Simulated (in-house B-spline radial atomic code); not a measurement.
# Pt: a fraction of an electron added to 6s, part 2 of 2

Aim: the energy of Pt as a fraction of an electron is added to 6s, to see how far it bends away from a straight line.

Calculated with an in-house B-spline radial atomic code; scalar-relativistic (X2C) BHandHLYP, spin-polarised. Aim: the energy of Pt as a fraction of an electron is added to 6s, to see how far it bends away from a straight line. Earlier steps stand in the parts before.

**7. 0.5 electron added to 6s**

Settings, as recorded:

```ini
Z = 78
electrons = 78.5
configuration = [Xe] 4f14 5d9 6s1.5
hamiltonian = x2c
method = bhandhlyp
spin_polarised = True
nucleus = fermi
rms_radius = 5.427
mass_number = 195
atomic_mass = 194.964794325
speed_of_light = 137.035999084
```

From the record:

```text
{
  "status": "converged",
  "iterations": 14,
  "energy [hartree]": {"total": -18415.7222537, "kinetic": 21077.805809, "nuclear": -46339.6102419, "coulomb": 7207.25287295, "exact_exchange": -177.777225284, "xc": -183.393468465},
  "orbitals [hartree, bohr; first row names the columns]": [
    ["name", "occ", "eps", "<r>"],
    ["1s up", 1.0, -2884.0644, 0.016312],
    ["1s down", 1.0, -2884.0638, 0.016312],
    ["2s up", 1.0, -509.25911, 0.071482],
    ["2s down", 1.0, -509.25467, 0.071482],
    ["2p up", 3.0, -443.14938, 0.064613],
    ["2p down", 3.0, -443.14543, 0.064613],
    ["3s up", 1.0, -120.78391, 0.18638],
    ["3s down", 1.0, -120.78196, 0.18638],
    ["3p up", 3.0, -101.26886, 0.18719],
    ["3p down", 3.0, -101.2671, 0.18719],
    ["3d up", 5.0, -79.197551, 0.17042],
    ["3d down", 5.0, -79.194088, 0.17042],
    ["4s up", 1.0, -26.526877, 0.41509],
    ["4s down", 1.0, -26.521146, 0.41512],
    ["4p up", 3.0, -20.035408, 0.44059],
    ["4p down", 3.0, -20.030364, 0.4406],
    ["4d up", 5.0, -11.873865, 0.46804],
    ["4d down", 5.0, -11.867074, 0.46805],
    ["5s up", 1.0, -3.9821235, 0.96124],
    ["5s down", 1.0, -3.9449584, 0.95965],
    ["5p up", 3.0, -2.2320391, 1.1098],
    ["5p down", 3.0, -2.1828084, 1.1065],
    ["4f up", 7.0, -2.8584515, 0.51473],
    ["4f down", 7.0, -2.8526453, 0.51401],
    ["5d up", 5.0, -0.22244356, 1.6833],
    ["5d down", 4.0, -0.13690924, 1.7389],
    ["6s up", 1.0, -0.14507807, 3.1353],
    ["6s down", 0.5, -0.061240929, 3.4662]
  ],
  "sum_r [bohr^k]": {"-1": 616.4818, "1": 47.92922, "2": 70.83772},
  "energy_minus_base [hartree]": -0.0423229654
}
```

Wall time 0.52 s (1 thread, shared host).

**8. 0.6 electron added to 6s**

Settings: those of step 7 with these lines changed.

```diff
@@ -1,4 +1,4 @@
 Z = 78
-electrons = 78.5
-configuration = [Xe] 4f14 5d9 6s1.5
+electrons = 78.6
+configuration = [Xe] 4f14 5d9 6s1.6
 hamiltonian = x2c
```

From the record:

```text
{
  "status": "converged",
  "iterations": 14,
  "energy [hartree]": {"total": -18415.7279343, "kinetic": 21077.8210794, "nuclear": -46341.5102986, "coulomb": 7209.14491467, "exact_exchange": -177.781885389, "xc": -183.401744344},
  "orbitals [hartree, bohr; first row names the columns]": [
    ["name", "occ", "eps", "<r>"],
    ["1s up", 1.0, -2884.0402, 0.016312],
    ["1s down", 1.0, -2884.0398, 0.016312],
    ["2s up", 1.0, -509.23514, 0.071482],
    ["2s down", 1.0, -509.23076, 0.071482],
    ["2p up", 3.0, -443.12542, 0.064613],
    ["2p down", 3.0, -443.12148, 0.064613],
    ["3s up", 1.0, -120.75988, 0.18638],
    ["3s down", 1.0, -120.75804, 0.18638],
    ["3p up", 3.0, -101.24484, 0.18719],
    ["3p down", 3.0, -101.24313, 0.18719],
    ["3d up", 5.0, -79.173558, 0.17042],
    ["3d down", 5.0, -79.170097, 0.17042],
    ["4s up", 1.0, -26.502791, 0.41509],
    ["4s down", 1.0, -26.497239, 0.41512],
    ["4p up", 3.0, -20.011346, 0.44059],
    ["4p down", 3.0, -20.006365, 0.4406],
    ["4d up", 5.0, -11.849804, 0.46804],
    ["4d down", 5.0, -11.843041, 0.46806],
    ["5s up", 1.0, -3.9578196, 0.96121],
    ["5s down", 1.0, -3.9209758, 0.95955],
    ["5p up", 3.0, -2.2075908, 1.1097],
    ["5p down", 3.0, -2.1583688, 1.1065],
    ["4f up", 7.0, -2.8343878, 0.51473],
    ["4f down", 7.0, -2.8286128, 0.514],
    ["5d up", 5.0, -0.1975388, 1.6857],
    ["5d down", 4.0, -0.11286039, 1.7459],
    ["6s up", 1.0, -0.12135643, 3.1788],
    ["6s down", 0.6, -0.052411318, 3.4871]
  ],
  "sum_r [bohr^k]": {"-1": 616.5062, "1": 48.37166, "2": 73.04961},
  "energy_minus_base [hartree]": -0.0480034741
}
```

Run time: 0.51 s. Hardware: 1 thread, shared host.

**9. 0.7 electron added to 6s**

Settings: those of step 8 with these lines changed.

```diff
@@ -1,4 +1,4 @@
 Z = 78
-electrons = 78.6
-configuration = [Xe] 4f14 5d9 6s1.6
+electrons = 78.7
+configuration = [Xe] 4f14 5d9 6s1.7
 hamiltonian = x2c
```

From the record:

```text
{
  "status": "converged",
  "iterations": 14,
  "energy [hartree]": {"total": -18415.732745, "kinetic": 21077.8352026, "nuclear": -46343.372681, "coulomb": 7211.00224171, "exact_exchange": -177.787655687, "xc": -183.409852642},
  "orbitals [hartree, bohr; first row names the columns]": [
    ["name", "occ", "eps", "<r>"],
    ["1s up", 1.0, -2884.0165, 0.016312],
    ["1s down", 1.0, -2884.0162, 0.016312],
    ["2s up", 1.0, -509.21164, 0.071482],
    ["2s down", 1.0, -509.20733, 0.071482],
    ["2p up", 3.0, -443.10194, 0.064613],
    ["2p down", 3.0, -443.09799, 0.064613],
    ["3s up", 1.0, -120.73631, 0.18638],
    ["3s down", 1.0, -120.73459, 0.18638],
    ["3p up", 3.0, -101.2213, 0.18719],
    ["3p down", 3.0, -101.21962, 0.18719],
    ["3d up", 5.0, -79.150038, 0.17042],
    ["3d down", 5.0, -79.146577, 0.17042],
    ["4s up", 1.0, -26.479177, 0.41509],
    ["4s down", 1.0, -26.473803, 0.41511],
    ["4p up", 3.0, -19.987758, 0.44059],
    ["4p down", 3.0, -19.982838, 0.4406],
    ["4d up", 5.0, -11.826217, 0.46804],
    ["4d down", 5.0, -11.819478, 0.46806],
    ["5s up", 1.0, -3.9339937, 0.96118],
    ["5s down", 1.0, -3.8974552, 0.95944],
    ["5p up", 3.0, -2.183626, 1.1095],
    ["5p down", 3.0, -2.1343908, 1.1066],
    ["4f up", 7.0, -2.810798, 0.51472],
    ["4f down", 7.0, -2.8050517, 0.51399],
    ["5d up", 5.0, -0.17308936, 1.6881],
    ["5d down", 4.0, -0.089252895, 1.7533],
    ["6s up", 1.0, -0.097981939, 3.2276],
    ["6s down", 0.7, -0.043850023, 3.5082]
  ],
  "sum_r [bohr^k]": {"-1": 616.5302, "1": 48.82458, "2": 75.38158},
  "energy_minus_base [hartree]": -0.0528142304
}
```

It took 0.52 s on 1 thread, shared host.

**10. 0.8 electron added to 6s**

Settings: those of step 9 with these lines changed.

```diff
@@ -1,4 +1,4 @@
 Z = 78
-electrons = 78.7
-configuration = [Xe] 4f14 5d9 6s1.7
+electrons = 78.8
+configuration = [Xe] 4f14 5d9 6s1.8
 hamiltonian = x2c
```

From the record:

```text
{
  "status": "converged",
  "iterations": 15,
  "energy [hartree]": {"total": -18415.7367143, "kinetic": 21077.8480468, "nuclear": -46345.1938623, "coulomb": 7212.82136571, "exact_exchange": -177.794495805, "xc": -183.417768676},
  "orbitals [hartree, bohr; first row names the columns]": [
    ["name", "occ", "eps", "<r>"],
    ["1s up", 1.0, -2883.9934, 0.016312],
    ["1s down", 1.0, -2883.9931, 0.016312],
    ["2s up", 1.0, -509.18866, 0.071482],
    ["2s down", 1.0, -509.1844, 0.071482],
    ["2p up", 3.0, -443.07897, 0.064613],
    ["2p down", 3.0, -443.07502, 0.064613],
    ["3s up", 1.0, -120.71327, 0.18638],
    ["3s down", 1.0, -120.71166, 0.18638],
    ["3p up", 3.0, -101.19827, 0.18719],
    ["3p down", 3.0, -101.19664, 0.18719],
    ["3d up", 5.0, -79.127035, 0.17042],
    ["3d down", 5.0, -79.123572, 0.17042],
    ["4s up", 1.0, -26.456078, 0.41509],
    ["4s down", 1.0, -26.450882, 0.41511],
    ["4p up", 3.0, -19.964687, 0.44059],
    ["4p down", 3.0, -19.959826, 0.4406],
    ["4d up", 5.0, -11.803147, 0.46804],
    ["4d down", 5.0, -11.796431, 0.46806],
    ["5s up", 1.0, -3.9106874, 0.96115],
    ["5s down", 1.0, -3.8744403, 0.95933],
    ["5p up", 3.0, -2.1601873, 1.1093],
    ["5p down", 3.0, -2.1109178, 1.1067],
    ["4f up", 7.0, -2.7877254, 0.51472],
    ["4f down", 7.0, -2.7820053, 0.51398],
    ["5d up", 5.0, -0.14913563, 1.6904],
    ["5d down", 4.0, -0.066128719, 1.761],
    ["6s up", 1.0, -0.074976162, 3.2831],
    ["6s down", 0.8, -0.035590042, 3.5291]
  ],
  "sum_r [bohr^k]": {"-1": 616.5536, "1": 49.28959, "2": 77.85705},
  "energy_minus_base [hartree]": -0.0567834908
}
```

It took 0.55 s on 1 thread, shared host.

**11. Energy against the fraction**

The summary covers parts 1 to 2.

| fraction | energy change (eV) | less the straight line (eV) | level 6s down (eV) | sum of <r²> (bohr²) |
| --- | --- | --- | --- | --- |
| 0 | 0.0000 | 0.0000 | empty | 61.110 |
| 0.1 | -0.2831 | -0.0899 | -2.694 | 62.909 |
| 0.2 | -0.5391 | -0.1528 | -2.427 | 64.774 |
| 0.3 | -0.7688 | -0.1893 | -2.167 | 66.711 |
| 0.4 | -0.9727 | -0.2001 | -1.913 | 68.729 |
| 0.5 | -1.1517 | -0.1859 | -1.666 | 70.838 |
| 0.6 | -1.3062 | -0.1474 | -1.426 | 73.050 |
| 0.7 | -1.4371 | -0.0851 | -1.193 | 75.382 |
| 0.8 | -1.5452 | 0.0000 | -0.968 | 77.857 |

**Reading.** From fraction 0 to 0.8 the energy changes by -1.545 eV. It sags under the straight line by up to 0.20 eV (at 0.4); exact theory is straight between whole electron numbers, so this convex bend is an error (delocalisation) that favours fractional charges. The path stops at 0.8, so the line is drawn to that point and not to a whole electron. Here exact exchange is taken at spherical fractional occupations, which leaves self-interaction in open p, d and f shells; that spoils the energies somewhat, at whole numbers too.
